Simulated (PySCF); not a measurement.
**C5H13BO: a tour of settings**

Which settings matter for C5H13BO (`C[O+](C)[BH2-]C1CC1`)?

The runs use PySCF 2.14.0, with density-fitted response routines of our own; the level of theory stands in each step. All values are computed, except where a source is named. Atoms count from 0, in the outputs and in this text.

### 1 Starting geometry

20 atoms, charge 0, multiplicity 1; geometry from: GFN2-xTB.

Bonds of the start (Å): C0–O1 1.42, O1–C2 1.41, O1–B3 1.69, B3–C4 1.60, C4–C5 1.51, C5–C6 1.49, C6–C4 1.50, C0–H7 1.09, C0–H8 1.09, C0–H9 1.09, C2–H10 1.09, C2–H11 1.09, C2–H12 1.09, B3–H13 1.19, B3–H14 1.19, C4–H15 1.09, C5–H16 1.08, C5–H17 1.08, C6–H18 1.08, C6–H19 1.08.

### 2 Nuclear shieldings: PBE0/pcSseg-1

What the job is given:

```
{"job": {"kind": "nmr", "xc": "PBE0", "basis": "pcSseg-1", "pop": false, "scf": {"damp": 0.2}}, "charge": 0, "multiplicity": 1}
C      1.197430     1.338547    -0.387167
O      1.357347     0.059998     0.197977
C      2.580330    -0.540689    -0.179101
B      0.036750    -0.946831    -0.115255
C     -1.216055    -0.224609     0.568898
C     -2.135306     0.705862    -0.179213
C     -2.615570    -0.651711     0.221746
H      2.006166     1.997019    -0.057629
H      1.196723     1.276819    -1.480114
H      0.239187     1.725538    -0.050156
H      2.643251    -1.496140     0.336161
H      2.623057    -0.713186    -1.259241
H      3.414435     0.099160     0.123576
H      0.353859    -1.952587     0.431753
H     -0.014882    -1.026341    -1.303487
H     -1.086957     0.033755     1.618049
H     -1.949073     0.880075    -1.229729
H     -2.548147     1.565561     0.333104
H     -3.353543    -0.726036     1.007700
H     -2.734151    -1.393524    -0.553628
```

Level: GIAO PBE0/pcSseg-1 NMR shielding, non-relativistic, gas phase.

Command:

```bash
OMP_NUM_THREADS=1 python probes_run.py task.json out
```

The driver reads the jobs from task.json and runs them one after another.

Log:

```text
damping 0.20 in the first 6 cycles
final grid: 148296 points
cycle   1  E = -297.9097339155  dE =  7.489e-01  |g| = 4.609e-01  |ddm| = 3.657e+00
cycle   2  E = -297.9390509050  dE = -2.932e-02  |g| = 3.491e-01  |ddm| = 7.951e-01
cycle   3  E = -297.9463532870  dE = -7.302e-03  |g| = 3.169e-01  |ddm| = 5.835e-01
cycle   4  E = -297.9490676822  dE = -2.714e-03  |g| = 3.042e-01  |ddm| = 4.974e-01
cycle   5  E = -297.9500893716  dE = -1.022e-03  |g| = 3.069e-01  |ddm| = 4.565e-01
cycle   6  E = -297.9261057005  dE =  2.398e-02  |g| = 4.725e-01  |ddm| = 5.593e-01
cycle   7  E = -297.8721735961  dE =  5.393e-02  |g| = 7.403e-01  |ddm| = 8.009e-01
cycle   8  E = -297.9675065173  dE = -9.533e-02  |g| = 2.861e-02  |ddm| = 4.452e-01
cycle   9  E = -297.9676732248  dE = -1.667e-04  |g| = 1.364e-02  |ddm| = 3.565e-02
cycle  10  E = -297.9677145341  dE = -4.131e-05  |g| = 1.017e-03  |ddm| = 1.079e-02
cycle  11  E = -297.9677147413  dE = -2.072e-07  |g| = 3.891e-04  |ddm| = 1.049e-03
cycle  12  E = -297.9677147760  dE = -3.470e-08  |g| = 8.598e-05  |ddm| = 3.748e-04
cycle  13  E = -297.9677147780  dE = -1.948e-09  |g| = 1.595e-05  |ddm| = 1.066e-04
cycle  14  E = -297.9677147780  dE = -6.526e-11  |g| = 3.363e-06  |ddm| = 1.828e-05
converged SCF energy = -297.9677147780

GIAO shielding tensors (ppm)
atom      isotropic    diamagn.    paramagn.     s11        s22        s33       span
  0 C      121.899     248.866    -126.967     90.118     94.403    181.175     91.057
  1 O      316.882     399.162     -82.280    285.205    321.232    344.209     59.005
  2 C      119.573     244.050    -124.477     83.198     90.143    185.379    102.182
  3 B       88.996     190.072    -101.076     58.602     78.225    130.162     71.560
  4 C      182.630     249.566     -66.936    147.109    179.154    221.627     74.518
  5 C      177.584     252.638     -75.054    144.214    174.843    213.693     69.479
  6 C      185.231     255.168     -69.936    159.943    179.038    216.714     56.771
  7 H       28.449      30.223      -1.775     24.645     26.053     34.648     10.004
  8 H       28.728      31.512      -2.784     25.226     27.217     33.741      8.516
  9 H       26.577      32.633      -6.056     20.184     29.184     30.362     10.178
 10 H       27.550      28.902      -1.352     23.398     25.534     33.720     10.322
 11 H       28.331      28.848      -0.517     24.906     25.954     34.133      9.227
 12 H       28.313      27.896       0.417     24.458     25.325     35.156     10.698
 13 H       28.142      33.055      -4.912     23.580     29.197     31.650      8.070
 14 H       29.392      33.906      -4.514     24.522     30.961     32.694      8.172
 15 H       31.844      33.381      -1.536     25.476     29.187     40.871     15.395
 16 H       31.790      32.792      -1.002     26.982     28.294     40.093     13.111
 17 H       31.289      31.194       0.096     25.911     26.972     40.985     15.074
 18 H       31.279      30.988       0.291     25.272     26.903     41.662     16.389
 19 H       31.731      32.132      -0.400     25.421     28.753     41.019     15.598
```

Wall time 27 s (1 thread of Arm Neoverse V2, shared host); peak memory 0.79 GiB.

The references, computed at this level on geometries of the same kind, shield at (ppm): 1H TMS 31.72, 13C TMS 186.9, 17O H2O 336.1, 11B BF3·OEt2 100.1. Their shielding less the atom's gives the shift. The references are single molecules in the gas phase, so shifts against H2O, NH3, PH3, H3PO4 or CFCl3 are not on the usual liquid scales and can be off by tens of ppm. Atoms listed in one row are averaged.

| atoms | environment | σ (ppm) | δ (ppm) | δ scaled to CDCl3 |
| --- | --- | --- | --- | --- |
| C0, C2 | methyl carbon bonded to O | 120.7 | 66.2 | 62.7 |
| C5, C6 | three-membered-ring carbon | 181.4 | 5.5 | 3.5 |
| C4 | three-membered-ring carbon | 182.6 | 4.3 | 2.3 |
| H7, H8, H9, H10, H11, H12 | hydrogen on a methyl carbon bonded to O | 27.99 | 3.73 | 3.62 |
| H13, H14 | hydrogen on a boron bonded to C, O | 28.77 | 2.95 | – |
| H17, H18 | hydrogen on a three-membered-ring carbon | 31.28 | 0.43 | 0.51 |
| H16, H19 | hydrogen on a three-membered-ring carbon | 31.76 | -0.04 | 0.06 |
| H15 | hydrogen on a three-membered-ring carbon | 31.84 | -0.13 | -0.01 |
| O1 | donor oxygen of a Lewis adduct | 316.9 | 19.2 | – |
| B3 | boron bonded to C, O, 2 H | 89.0 | 11.1 | – |

The scaled column applies a straight-line fit of computed shieldings to shifts measured in CDCl3 (root-mean-square error 0.16 ppm for H, 1.9 ppm for C).

Ring of atoms C4, C5, C6: NICS(0) -44.5, NICS(1) -8.5, NICS(1)zz -23.4 ppm (means of both faces).

In rings of three or four atoms NICS is ruled by the nearby σ bonds, so it says little on aromaticity.

### 3 NMR shieldings: PBE0/6-31G in acetonitrile

Settings changed since step 2:

```diff
@@ -1,2 +1,2 @@
-{"job": {"kind": "nmr", "xc": "PBE0", "basis": "pcSseg-1", "pop": false, "scf": {"damp": 0.2}}, "charge": 0, "multiplicity": 1}
+{"job": {"kind": "nmr", "xc": "PBE0", "basis": "6-31G", "solvent": "acetonitrile", "pop": false}, "charge": 0, "multiplicity": 1}
 C      1.197430     1.338547    -0.387167
```

Method: GIAO PBE0/6-31G NMR shielding, non-relativistic, IEF-PCM acetonitrile.

Log:

```text
coarse grid: 15664 points
cycle   1  E = -297.9343671057  dE =  8.020e-01  |g| = 4.033e-01  |ddm| = 3.748e+00
cycle   2  E = -297.9350674568  dE = -7.004e-04  |g| = 4.311e-01  |ddm| = 1.024e+00
cycle   3  E = -297.9814960156  dE = -4.643e-02  |g| = 6.256e-02  |ddm| = 5.236e-01
cycle   4  E = -297.9821266728  dE = -6.307e-04  |g| = 2.747e-02  |ddm| = 6.176e-02
cycle   5  E = -297.9822825158  dE = -1.558e-04  |g| = 5.425e-03  |ddm| = 2.701e-02
cycle   6  E = -297.9822902278  dE = -7.712e-06  |g| = 9.218e-04  |ddm| = 6.738e-03
final grid: 148296 points
cycle   7  E = -297.9257089060  dE = -2.017e-05  |g| = 1.264e-02  |ddm| = 2.771e-02
cycle   8  E = -297.9256853593  dE =  2.355e-05  |g| = 1.706e-02  |ddm| = 2.372e-02
cycle   9  E = -297.9257446010  dE = -5.924e-05  |g| = 1.676e-03  |ddm| = 1.303e-02
cycle  10  E = -297.9257452550  dE = -6.540e-07  |g| = 1.220e-04  |ddm| = 1.745e-03
cycle  11  E = -297.9257452580  dE = -2.950e-09  |g| = 6.208e-05  |ddm| = 1.956e-04
cycle  12  E = -297.9257452590  dE = -1.078e-09  |g| = 1.081e-05  |ddm| = 7.747e-05
cycle  13  E = -297.9257452591  dE = -3.001e-11  |g| = 3.277e-06  |ddm| = 1.634e-05
converged SCF energy = -297.9257452591

GIAO shielding tensors (ppm)
atom      isotropic    diamagn.    paramagn.     s11        s22        s33       span
  0 C      139.975     247.787    -107.812    109.368    112.735    197.821     88.453
  1 O      327.819     398.236     -70.418    301.290    331.411    350.754     49.464
  2 C      137.589     243.383    -105.794    101.827    109.143    201.798     99.971
  3 B      104.929     188.278     -83.349     76.052     96.413    142.321     66.269
  4 C      196.217     240.144     -43.927    162.422    196.364    229.863     67.441
  5 C      192.458     253.301     -60.843    161.537    191.266    224.571     63.034
  6 C      199.719     258.736     -59.017    175.293    196.383    227.482     52.189
  7 H       29.106      30.678      -1.572     24.848     26.831     35.640     10.792
  8 H       29.571      30.324      -0.754     26.080     27.671     34.961      8.881
  9 H       27.897      30.385      -2.487     21.018     30.598     32.076     11.057
 10 H       28.748      28.653       0.095     24.149     26.696     35.400     11.251
 11 H       29.265      28.198       1.067     25.670     26.710     35.415      9.746
 12 H       28.995      28.805       0.189     24.711     26.176     36.098     11.387
 13 H       29.233      32.580      -3.346     24.603     30.068     33.029      8.426
 14 H       30.161      32.683      -2.523     25.191     31.460     33.831      8.640
 15 H       32.799      31.098       1.700     26.373     30.257     41.766     15.393
 16 H       32.716      31.954       0.762     27.841     29.451     40.855     13.014
 17 H       32.265      31.727       0.538     26.887     28.080     41.828     14.942
 18 H       32.493      32.341       0.152     26.543     28.336     42.600     16.056
 19 H       32.931      32.232       0.698     26.594     30.243     41.955     15.360
```

Wall time 9.8 s (1 thread of Arm Neoverse V2, shared host); peak memory 0.62 GiB.

In short: σ C0 138.8, C5 196.1, C4 196.2, O1 327.8, H7 28.93, H13 29.70 ppm (means over like atoms).

(Continued in part 2 of 3.)
